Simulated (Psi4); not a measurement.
# CCSD/aug-cc-pVDZ run of SiHBrO (SMILES O[Si]Br)

What is the vertical ionisation energy of SiHBrO at CCSD/aug-cc-pVDZ? 

The results are computed with Psi4 1.11.

## 1. Starting point

SiHBrO: 4 atoms, total charge 0, spin state singlet. As SMILES, `O[Si]Br`. Geometry: relaxed at PBE0-D4/def2-TZVP.

Bond lengths: O1–Si2 1.636 Å, Si2–Br3 2.289 Å, O1–H4 0.963 Å. Angles: O1–Si2–Br3 101.2°, Si2–O1–H4 120.7°.

## 2. The energy at CCSD/aug-cc-pVDZ

run.py reads:

```python
import psi4

psi4.set_memory('1600 MB')
psi4.set_num_threads(1)
psi4.set_output_file('run.log', False)

molecule = psi4.geometry("""
0 1
O     -0.885200     0.465100    -0.454500
Si    -0.590500    -0.799600     0.539800
Br     1.692600    -0.725200     0.691600
H     -0.161400     0.999400    -0.797200
symmetry c1
no_reorient
no_com
""")

psi4.set_options({
    'basis': 'aug-cc-pVDZ',
    'reference': 'rhf',
    'puream': True,
    'e_convergence': 1e-09,
    'd_convergence': 1e-08,
    'scf_type': 'pk',
    'num_frozen_docc': 15,
})

E = psi4.energy("ccsd", molecule=molecule)
print(f'total energy {E:.8f} hartree = {E * 27.211386:.5f} eV')
```

Command:

```bash
python run.py
```

run.log, shortened:

```text
[...]
  Running in c1 symmetry.
[...]
  Nuclear repulsion =  211.840014137076111
[...]
  Multiplicity = 1
[...]
  Nalpha       = 29
  Nbeta        = 29
[...]
    Number of basis functions: 95
[...]
   @RHF iter   1: -2936.66510420065697   -2.18276e+00   7.32158e-03 ADIIS/DIIS
[...]
   @RHF iter  12: -2936.84523269379179    9.09495e-13   2.97429e-09 DIIS
[...]
    Orbital Energies [Eh]
    ---------------------
    Doubly Occupied:
       1A   -490.060094     2A    -68.872435     3A    -65.197189
       4A    -58.553423     5A    -58.552994     6A    -58.552815
       7A    -20.606722     8A     -9.848619     9A     -7.458911
      10A     -7.455074    11A     -7.454228    12A     -6.209930
      13A     -4.311984    14A     -4.311242    15A     -4.309949
      16A     -3.194813    17A     -3.193399    18A     -3.192400
      19A     -3.188397    20A     -3.188375    21A     -1.383712
      22A     -1.011480    23A     -0.774696    24A     -0.632454
      25A     -0.561011    26A     -0.529313    27A     -0.429098
      28A     -0.428152    29A     -0.366801
[...]
  @RHF Final Energy: -2936.84523269379179
   => Energetics <=
    Nuclear Repulsion Energy =            211.8400141370761105
    One-Electron Energy =               -4509.7110756217516609
    Two-Electron Energy =                1361.0258287908841339
    Total Energy =                      -2936.8452326937917860
[...]
 Multipole Moments:
 ------------------------------------------------------------------------------------
     Multipole            Electronic (a.u.)      Nuclear  (a.u.)        Total (a.u.)
 ------------------------------------------------------------------------------------
 L = 1.  Multiply by 2.5417464519 to convert [e a0] to [Debye]
 Dipole X            :        -82.8409012           82.6396132           -0.2012881
 Dipole Y            :         60.4744716          -60.1994934            0.2749782
 Dipole Z            :        -51.8750716           51.6462150           -0.2288566
 Magnitude           :                                                    0.4104939
[...]
      * MP2 total energy                      = -2937.269315494914281
[...]
      * CCSD total energy                     = -2937.291361205603152
```

Standard output:

```text
total energy -2937.29136121 hartree = -79927.76902 eV
```

Wall time 32 s (1 thread of Intel Xeon 6975P-C (Granite Rapids), shared host); peak memory 0.66 GiB.

## 3. The doublet cation, same level

run.py reads:

```python
import psi4

psi4.set_memory('1600 MB')
psi4.set_num_threads(1)
psi4.set_output_file('brhosi.out', False)

molecule = psi4.geometry("""
1 2
O     -0.885200     0.465100    -0.454500
Si    -0.590500    -0.799600     0.539800
Br     1.692600    -0.725200     0.691600
H     -0.161400     0.999400    -0.797200
symmetry c1
no_reorient
no_com
""")

options = {'basis': 'aug-cc-pVDZ', 'reference': 'uhf', 'puream': True, 'e_convergence': 1e-09, 'd_convergence': 1e-08, 'scf_type': 'pk', 'num_frozen_docc': 15, 'maxiter': 200}
psi4.set_options(options)

result, w = psi4.energy("ccsd", return_wfn=True)
print(f'total energy {result:.8f} hartree = {result * 27.211386:.5f} eV')
```

Command:

```bash
python run.py
```

brhosi.out, shortened:

```text
[...]
  Running in c1 symmetry.
[...]
  Nuclear repulsion =  211.840014137076111
[...]
  Multiplicity = 2
[...]
  Nalpha       = 29
  Nbeta        = 28
[...]
    Number of basis functions: 95
[...]
   @UHF iter   1: -2936.28657720918045   -1.80423e+00   7.42869e-03 ADIIS/DIIS
[...]
   @UHF iter  18: -2936.51368000768025   -6.36646e-12   8.40460e-09 DIIS
[...]
   @S^2 Observed:                7.834415184E-01
[...]
    Orbital Energies [Eh]
    ---------------------
    Alpha Occupied:
       1A   -490.316291     2A    -69.188565     3A    -65.451487
       4A    -58.810307     5A    -58.806692     6A    -58.806522
       7A    -20.833159     8A    -10.102678     9A     -7.719574
      10A     -7.705576    11A     -7.705126    12A     -6.521137
      13A     -4.627400    14A     -4.622741    15A     -4.620226
      16A     -3.452901    17A     -3.448943    18A     -3.448364
      19A     -3.436631    20A     -3.436594    21A     -1.605225
      22A     -1.262926    23A     -1.011887    24A     -0.865516
      25A     -0.783561    26A     -0.776416    27A     -0.686705
      28A     -0.659281    29A     -0.656302
    Alpha Virtual:
[...]
  @UHF Final Energy: -2936.51368000768025
   => Energetics <=
    Nuclear Repulsion Energy =            211.8400141370761105
    One-Electron Energy =               -4494.8895703538182715
    Two-Electron Energy =                1346.5358762090622804
    Total Energy =                      -2936.5136800076802501
  UHF NO Occupations:
  HONO-2 :   27  A 1.9995798
  HONO-1 :   28  A 1.9842475
[...]
 Multipole Moments:
 ------------------------------------------------------------------------------------
     Multipole            Electronic (a.u.)      Nuclear  (a.u.)        Total (a.u.)
 ------------------------------------------------------------------------------------
 L = 1.  Multiply by 2.5417464519 to convert [e a0] to [Debye]
 Dipole X            :        -82.7937003           82.6396132           -0.1540871
 Dipole Y            :         58.9265224          -60.1994934           -1.2729710
 Dipole Z            :        -50.7204303           51.6462150            0.9257847
 Magnitude           :                                                    1.5815421
[...]
      * MP2 total energy                      = -2936.912147102801555
[...]
      * CCSD total energy                     = -2936.932487023473186
```

On the terminal:

```text
total energy -2936.93248702 hartree = -79918.00356 eV
```

It took 83 s on 1 thread of Intel Xeon 6975P-C (Granite Rapids), shared host; peak memory 0.68 GiB.

## 4. Outcome

Level: CCSD/aug-cc-pVDZ, 15 core orbitals frozen.

| quantity | value |
| --- | --- |
| singlet SiHBrO: total energy | -2937.29136 Eh |
| singlet SiHBrO: HOMO energy (Hartree–Fock orbitals) | -9.98 eV |
| singlet SiHBrO: LUMO energy (Hartree–Fock orbitals) | 0.60 eV |
| singlet SiHBrO: HOMO–LUMO gap (Hartree–Fock orbitals) | 10.58 eV |
| singlet SiHBrO: correlation energy (15 core orbitals frozen) | -446.1 mEh |
| singlet SiHBrO: T1 diagnostic | 0.013 |
| doublet cation: total energy | -2936.93249 Eh |
| doublet cation: HOMO energy (Hartree–Fock orbitals) (highest over α and β) | -17.62 eV |
| doublet cation: LUMO energy (Hartree–Fock orbitals) (lowest over α and β) | -8.13 eV |
| doublet cation: correlation energy (15 core orbitals frozen) | -418.8 mEh |
| doublet cation: ⟨S²⟩ of the reference determinant | 0.783 |
| doublet cation: T1 diagnostic | 0.029 |
| vertical ionisation energy (to the doublet cation) | 9.765 eV |

What this shows: The vertical ionisation energy comes to 9.77 eV (942 kJ/mol).
